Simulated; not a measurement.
# Sn3Se2S: one candidate of a structure search

Aim: relax a trial structure of Sn3Se2S and see where it ends.

Computed with an electronic-structure code (DFT PBE, scalar-relativistic, plane waves, PAW, unless a step's input says otherwise).

### Step 1. The system as given

It takes space group Cmcm (No. 63, orthorhombic). Conventional cell: a = 4.284 Å, b = 11.856 Å, c = 12.942 Å, α = 90.00°, β = 90.00°, γ = 90.00°. Sn (site symmetry m) has 3 Se at 2.72 to 3.06 Å and 2 S at 3.06 Å as nearest neighbours. Around Sn (site symmetry m2m) lie 1 S at 2.72 Å and 4 Se at 3.06 Å. Around Se (site symmetry m) lie 5 Sn at 2.72 to 3.06 Å. S (site symmetry m2m) is surrounded by 5 Sn at 2.72 to 3.06 Å.

Structure file:

```cif
data_structure
_symmetry_space_group_name_H-M 'P 1'
_symmetry_Int_Tables_number 1
_cell_length_a 6.3033
_cell_length_b 6.3033
_cell_length_c 12.9418
_cell_angle_alpha 90.000
_cell_angle_beta 90.000
_cell_angle_gamma 140.268
_cell_volume 328.67
loop_
_atom_site_label
_atom_site_type_symbol
_atom_site_fract_x
_atom_site_fract_y
_atom_site_fract_z
_atom_site_occupancy
Sn1 Sn 0.38000 0.62000 0.41667 1
Sn2 Sn 0.38000 0.62000 0.75000 1
Sn3 Sn 0.38000 0.62000 0.08333 1
Sn4 Sn 0.62000 0.38000 0.58333 1
Sn5 Sn 0.62000 0.38000 0.91667 1
Sn6 Sn 0.62000 0.38000 0.25000 1
Se1 Se 0.15100 0.84900 0.41667 1
Se2 Se 0.15100 0.84900 0.08333 1
Se3 Se 0.84900 0.15100 0.58333 1
Se4 Se 0.84900 0.15100 0.91667 1
S1 S 0.15100 0.84900 0.75000 1
S2 S 0.84900 0.15100 0.25000 1
```

The start is an ordering of an alloy on its end members' structure types: elements ordered on the sites of the SnS type, S/Se on S (Cmcm, No. 63).

### Step 2. A first look at the guess

input.yaml

```yaml
crystal:
  lattice:
    - [2.14198877, -5.92816573, 0.0]
    - [2.14198877, 5.92816573, 0.0]
    - [0.0, 0.0, 12.94178546]
  atoms:
    - { symbol: Sn, position: [0.38, 0.62, 0.41666667] }
    - { symbol: Sn, position: [0.38, 0.62, 0.75] }
    - { symbol: Sn, position: [0.38, 0.62, 0.08333333] }
    - { symbol: Sn, position: [0.62, 0.38, 0.58333333] }
    - { symbol: Sn, position: [0.62, 0.38, 0.91666667] }
    - { symbol: Sn, position: [0.62, 0.38, 0.25] }
    - { symbol: Se, position: [0.15100001, 0.84899999, 0.41666667] }
    - { symbol: Se, position: [0.15100001, 0.84899999, 0.08333333] }
    - { symbol: Se, position: [0.84899999, 0.15100001, 0.58333333] }
    - { symbol: Se, position: [0.84899999, 0.15100001, 0.91666667] }
    - { symbol: S, position: [0.15100001, 0.84899999, 0.75] }
    - { symbol: S, position: [0.84899999, 0.15100001, 0.25] }
basis:
  ecutwfc: 420
kpoints:
  mp_grid: { grid: [4, 4, 2] }
hamiltonian:
  xc: pbe
scf:
  occupations: { method: gaussian, width: 0.1 }
  lower_state_search: "off"
output:
  forces: true
  stress: true
  eigenvalues: true
```

Launch:

```sh
$ dft run input.yaml --threads 1 --pin off --max-ram 2560MiB --backend cpu --events-out ev --progress --plain --runs-dir out
```

The program printed (excerpt; [...] marks lines left out):

```text
[...]
SCF converged after 7 iterations
Free energy (F): -59830.573432 eV
[...]
E sigma→0 (E₀):  -59830.573415 eV
Entropy (-TS):   -0.000036 eV (-0.003 meV/atom)
Fermi energy:    8.178416 eV
[...]
--- Forces (eV/Å), atoms counted from 1 ---
  atom   1  Sn     0.00000000     0.19168881    -0.29237684
  atom   2  Sn     0.00000000     0.70845332     0.00000000
  atom   3  Sn     0.00000000     0.19168881     0.29237684
  atom   4  Sn     0.00000000    -0.19168881     0.29237684
  atom   5  Sn    -0.00000000    -0.19168881    -0.29237684
  atom   6  Sn    -0.00000000    -0.70845332    -0.00000000
  atom   7  Se    -0.00000000     0.20165693     0.00261229
  atom   8  Se    -0.00000000     0.20165693    -0.00261229
[...]
--- Stress (GPa, compression-positive) ---
       -2.259079      -0.000000       0.000000
       -0.000000      -0.902396       0.000000
        0.000000       0.000000      -2.389406
  P = ⅓ Tr σ = -1.8503 GPa (-18.503 kbar)
--- Band table (eV; the first three rows and the last of 14) ---
[...]
```

Wall time 22 s (1 thread of Arm Neoverse V2, shared host); peak memory 0.77 GiB.

Read-out: pressure -1.9 GPa, largest force 0.71 eV/Å, gap on this mesh 0.44 eV. A guess like this is first relaxed loosely on the coarse mesh.

(Continued in part 2 of 3.)
